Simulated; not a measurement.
# A two-dimensional sheet of WSe₂ of the 1T type: a line through an energy map, part 2 of 2

How does the energy of a two-dimensional sheet of WSe₂ of the 1T type (3 atoms in the cell) vary with thickness: height of Se2 above Se3, all heights scaled alike, at lattice constant a of the sheet (both vectors scaled alike) = 3.157 Å?

DFT PBE+D3(BJ), scalar-relativistic, plane waves, PAW.

## Step 7: Changed: occupations.method tetrahedron, ecutwfc left out, width left out

Contents of input.yaml:

```yaml
crystal:
  lattice:
    - [3.157, 0.0, 0.0]
    - [-1.5785, 2.7340421997, 0.0]
    - [0.0, 0.0, 32.0]
  atoms:
    - { symbol: W, position: [0.0, 0.0, 0.5] }
    - { symbol: Se, position: [0.3333333333, 0.6666666667, 0.55434375] }
    - { symbol: Se, position: [0.6666666667, 0.3333333333, 0.44565625] }
  periodic: [true, true, false]
kpoints:
  mp_grid: { grid: [15, 15, 1] }
hamiltonian:
  xc: pbe
  pseudopotentials: { kind: paw, paw: { folder: soft_1 } }
  dispersion: d3bj
scf:
  occupations: { method: tetrahedron }
output:
  forces: true
  eigenvalues: true
  stress: true
```

The run is started by

```
$ dft run input.yaml --threads 1 --pin off --max-ram 3072MiB --backend cpu --events-out ev --progress --plain --runs-dir out
```

Standard output, shortened:

```text
Warning: output.forces, output.stress, relax.cell or npt_langevin: where a Kohn–Sham band that disperses or a degenerate level is filled in part under the method tetrahedron, the forces or the stress that this run publishes need not agree with its energy (scf.occupations.method in the [...]
Warning: RAYON_NUM_THREADS=1 ignored (pool sized by the plan → 1); use --threads N
[...]
Pseudopotentials: kind: paw
Pseudopotential: W, paw, valence charge 14, recommended cutoff 420 eV (normal), <dir>
Pseudopotential: Se, paw, valence charge 16, recommended cutoff 420 eV (normal), <dir>
Functional definition: PBE
[...]
Crystal: 3 atoms, lattice volume = 276.204 Å³
Basis set: ecut = 420 eV, 5339 PW (Γ), exchange–correlation on 48×48×432 points (8 copies of the dense FFT grid, shifted against one another)
Bands: 28, of which v1, the nominal top of the filled ones, is band 23 counted from 1 (22 counted from 0)
Symmetry: 12 space group operations
Space group: P-3m1 (ITA 164), of the structure as read, at distance tolerance 6.5e-5 Å
k-points: 27 of 225
[...]
SCF converged after 11 iterations
Stability not checked: this state was not tested for a lower state beside it, because cold or Methfessel-Paxton smearing, or corrected tetrahedra, fill the levels in a way that the test cannot read (fill_not_monotonic; see scf.lower_state_search)
an eigenvalue changed by more than its tolerance at an iteration that met the thresholds in force, so the SCF went on 2 times: the last check found none over its tolerance
Free energy (F): -21325.937108 eV
[...]
E sigma→0 (E₀):  -21325.937108 eV
Entropy (-TS):   0.000008 eV (0.003 meV/atom)
Fermi energy:    -4.286991 eV
[...]
--- Forces (eV/Å), atoms counted from 1 ---
  atom   1  W     -0.00000000     0.00000000     0.00000000
  atom   2  Se     0.00000000    -0.00000000     0.66118950
  atom   3  Se    -0.00000000     0.00000000    -0.66118950
[...]
--- 2D stress c σ (N/m, compression-positive) ---
        5.398864       0.000000       0.000000
        0.000000       5.398864       0.000000
        0.000000       0.000000       0.000000
  P = ½ c Tr σ = 5.3989 N/m
--- Band table (eV; the first three rows and the last of 27) ---
[...]
  ° read free of the cell's end (the report's vacuum.weakly_bound_levels)
```

Wall time 20 s (1 thread of Arm Neoverse V1, shared host); peak memory 0.54 GiB.

| run | ending | energy change | gap (eV) | force (eV/Å) | cycles | time |
| --- | --- | --- | --- | --- | --- | --- |
| step 6 | converged | 0 | 0.00 | 0.66 | 7 | 15 s |
| variant | converged | -0.4 meV/atom (σ→0) | 0.00 | 0.66 | 11 | 20 s |

Changing the smearing hardly moves the energy: -0.4 meV/atom. Cost: 11 SCF cycles against 7.

## Step 8: Grid point (3.157 Å, 3.539 Å)

Contents of input.yaml:

```yaml
crystal:
  lattice:
    - [3.157, 0.0, 0.0]
    - [-1.5785, 2.7340421997, 0.0]
    - [0.0, 0.0, 32.0]
  atoms:
    - { symbol: W, position: [0.0, 0.0, 0.5] }
    - { symbol: Se, position: [0.3333333333, 0.6666666667, 0.555296875] }
    - { symbol: Se, position: [0.6666666667, 0.3333333333, 0.444703125] }
  periodic: [true, true, false]
basis:
  ecutwfc: 420
kpoints:
  mp_grid: { grid: [15, 15, 1] }
hamiltonian:
  xc: pbe
  pseudopotentials: { kind: paw, paw: { folder: soft_1 } }
  dispersion: d3bj
scf:
  occupations: { method: gaussian, width: 0.1 }
output:
  forces: true
  stress: true
  eigenvalues: true
```

The run is started by

```
$ dft run input.yaml --threads 1 --pin off --max-ram 3072MiB --backend cpu --events-out ev --progress --plain --runs-dir out
```

Standard output, shortened:

```text
Warning: RAYON_NUM_THREADS=1 ignored (pool sized by the plan → 1); use --threads N
[...]
[... 4 set-up lines as earlier in the session ...]
[...]
Crystal: 3 atoms, lattice volume = 276.204 Å³
Basis set: ecut = 420 eV, 5339 PW (Γ), exchange–correlation on 48×48×432 points (8 copies of the dense FFT grid, shifted against one another)
Bands: 28, of which v1, the nominal top of the filled ones, is band 23 counted from 1 (22 counted from 0)
[... 2 set-up lines as earlier in the session ...]
k-points: 27 of 225
[...]
SCF iter   1: F=—  HF=-21326.292758 eV  |F-HF|=—  |Δ(HF+E_count)|=         —  Δρ=1.44e-2  dr2=1.34e0  ethr=2.90e-3  ⟨swp⟩=1.5  Hψ=6432  notcnv=0
[...]
SCF iter   8: F=-21325.962174 eV  HF=-21325.962174 eV  |F-HF|=7.15e-9  |Δ(HF+E_count)|=   1.63e-7  Δρ=2.69e-6  dr2=1.62e-8  ethr=2.17e-10  ⟨swp⟩=18.9  Hψ=5436  notcnv=0
[...]
SCF converged after 8 iterations
Free energy (F): -21325.962174 eV
[...]
E sigma→0 (E₀):  -21325.960282 eV
Entropy (-TS):   -0.003783 eV (-1.261 meV/atom)
Fermi energy:    -4.397112 eV
[...]
--- Forces (eV/Å), atoms counted from 1 ---
  atom   1  W     -0.00000000     0.00000000     0.00000000
  atom   2  Se     0.00000000    -0.00000000     0.14347374
  atom   3  Se    -0.00000000     0.00000000    -0.14347374
[...]
--- 2D stress c σ (N/m, compression-positive) ---
        4.084362       0.000000       0.000000
        0.000000       4.084362       0.000000
        0.000000       0.000000       0.000000
  P = ½ c Tr σ = 4.0844 N/m
--- Band table (eV; the first three rows and the last of 27) ---
[...]
  ° read free of the cell's end (the report's vacuum.weakly_bound_levels)
```

Wall time 15 s (1 thread of Arm Neoverse V1, shared host); peak memory 0.54 GiB.

From the log: work function 4.40 eV.

## Step 9: The line in numbers

What follows sums up all 2 parts.

```
thickness: height of Se2 above Se3, all heights scaled alike (Å)  step  energy (meV/atom)  slope (meV/atom per Å)  work function of the top face (eV)
                                                           3.297     3                 98                    −796                                4.22
                                                           3.358     4                 56                    −590                                4.27
                                                           3.418     5                 27                    −399                                4.31
                                                           3.478     6                  8                    −219                                4.35
                                                           3.539     8                  0                     −48                                4.40
                                                           3.599     –                1.9                     109                                4.44
                                                           3.659     –                 13                     252                                4.48
```

Energies count from the lowest point of the line. Rows without a step come from runs not printed here or follow by symmetry. Slopes come from the forces (and the stress, where the cell changes), not from differences of energies.

| run | outcome |
| --- | --- |
| step 7, run with occupations.method tetrahedron, ecutwfc left out, width left out (against step 6) | -0.4 meV/atom |

What this shows: The lowest point computed on the line is at 3.539 Å. Energies and slopes round the minimum, fitted together, put the minimum at 3.5570 Å, with a curvature of about 2600 meV/atom per Å². The highest point computed, at 3.297 Å, lies 98 meV/atom above the lowest. This is one cut through a surface in two coordinates; the map's lowest point lies off it. The runs treat W without spin-orbit coupling.
